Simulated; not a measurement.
**BeB2C: a trial structure relaxed**

Where does this guess for BeB2C go when cell and atoms are let free?

Method: DFT PBE, scalar-relativistic, plane waves, PAW.

## Step 1: The system as given

It takes space group P6/mmm (No. 191, hexagonal). Conventional cell: a = 2.606 Å, b = 2.606 Å, c = 5.351 Å, α = 90.00°, β = 90.00°, γ = 120.00°. Be (site symmetry 6/mmm) has 2 B at 1.34 Å as nearest neighbours. Around B (site symmetry 6mm) lie 1 Be at 1.34 Å and 1 C at 1.34 Å. C (site symmetry 6/mmm) is surrounded by 2 B at 1.34 Å.

As a file:

```cif
data_structure
_symmetry_space_group_name_H-M 'P 1'
_symmetry_Int_Tables_number 1
_cell_length_a 2.6065
_cell_length_b 2.6065
_cell_length_c 5.3509
_cell_angle_alpha 90.000
_cell_angle_beta 90.000
_cell_angle_gamma 120.000
_cell_volume 31.48
loop_
_atom_site_label
_atom_site_type_symbol
_atom_site_fract_x
_atom_site_fract_y
_atom_site_fract_z
_atom_site_occupancy
Be1 Be 0.00000 0.00000 0.50000 1
B1 B 0.00000 0.00000 0.25004 1
B2 B 0.00000 0.00000 0.74996 1
C1 C 0.00000 0.00000 0.00000 1
```

The cell is invented: random cell by space group and Wyckoff sites (P6/mmm, No. 191). Lengths come from tabulated atomic sizes and are only a guess.

## Step 2: The guess as it stands, on a coarse mesh

Contents of input.yaml:

```yaml
crystal:
  lattice:
    - [2.60645714, 0.0, 0.0]
    - [-1.30322857, 2.2572581, 0.0]
    - [0.0, 0.0, 5.35086829]
  atoms:
    - { symbol: Be, position: [0.0, 0.0, 0.5] }
    - { symbol: B, position: [0.0, 0.0, 0.25004059] }
    - { symbol: B, position: [0.0, 0.0, 0.74995941] }
    - { symbol: C, position: [0.0, 0.0, 0.0] }
basis:
  ecutwfc: 420
kpoints:
  mp_grid: { grid: [9, 9, 4] }
hamiltonian:
  xc: pbe
scf:
  occupations: { method: gaussian, width: 0.1 }
  lower_state_search: "off"
output:
  forces: true
  stress: true
  eigenvalues: true
```

Launch:

```
$ dft run input.yaml --threads 1 --pin off --max-ram 2048MiB --backend cpu --events-out ev --progress --plain --runs-dir out
```

Further runs follow: rough relaxation on the coarse mesh; final relaxation.

Before running it: what results should come out? Wanted: conventional cell; volume; energy over the elements; gap on the mesh.

**Answer**, as computed:

| quantity | value |
| --- | --- |
| symmetry at the end (tolerance 0.05 Å) | space group P6/mmm (No. 191) |
| conventional cell | a = 2.723 Å, b = 2.723 Å, c = 6.445 Å, α = 90.00°, β = 90.00°, γ = 120.00° |
| volume | 10.34 Å³/atom |
| energy over the elements | +1.38 eV/atom |
| gap on the mesh | none (metal) |

In words: The space group P6/mmm (No. 191) is kept, and the volume per atom grows by 31.4 %. The formation energy is positive, so the separate elements lie lower. Symmetry constrained the relaxation, so the end can be a saddle point.

Wall-clock times with 4 atoms in the input, where recorded: PBE single point, 1.9 s; PBE cell relaxation (2 runs), 12 to 31 s each. They ran on one thread of Arm Neoverse V2. This isn't a like-for-like benchmark. The hosts were shared, and the program was a development build.
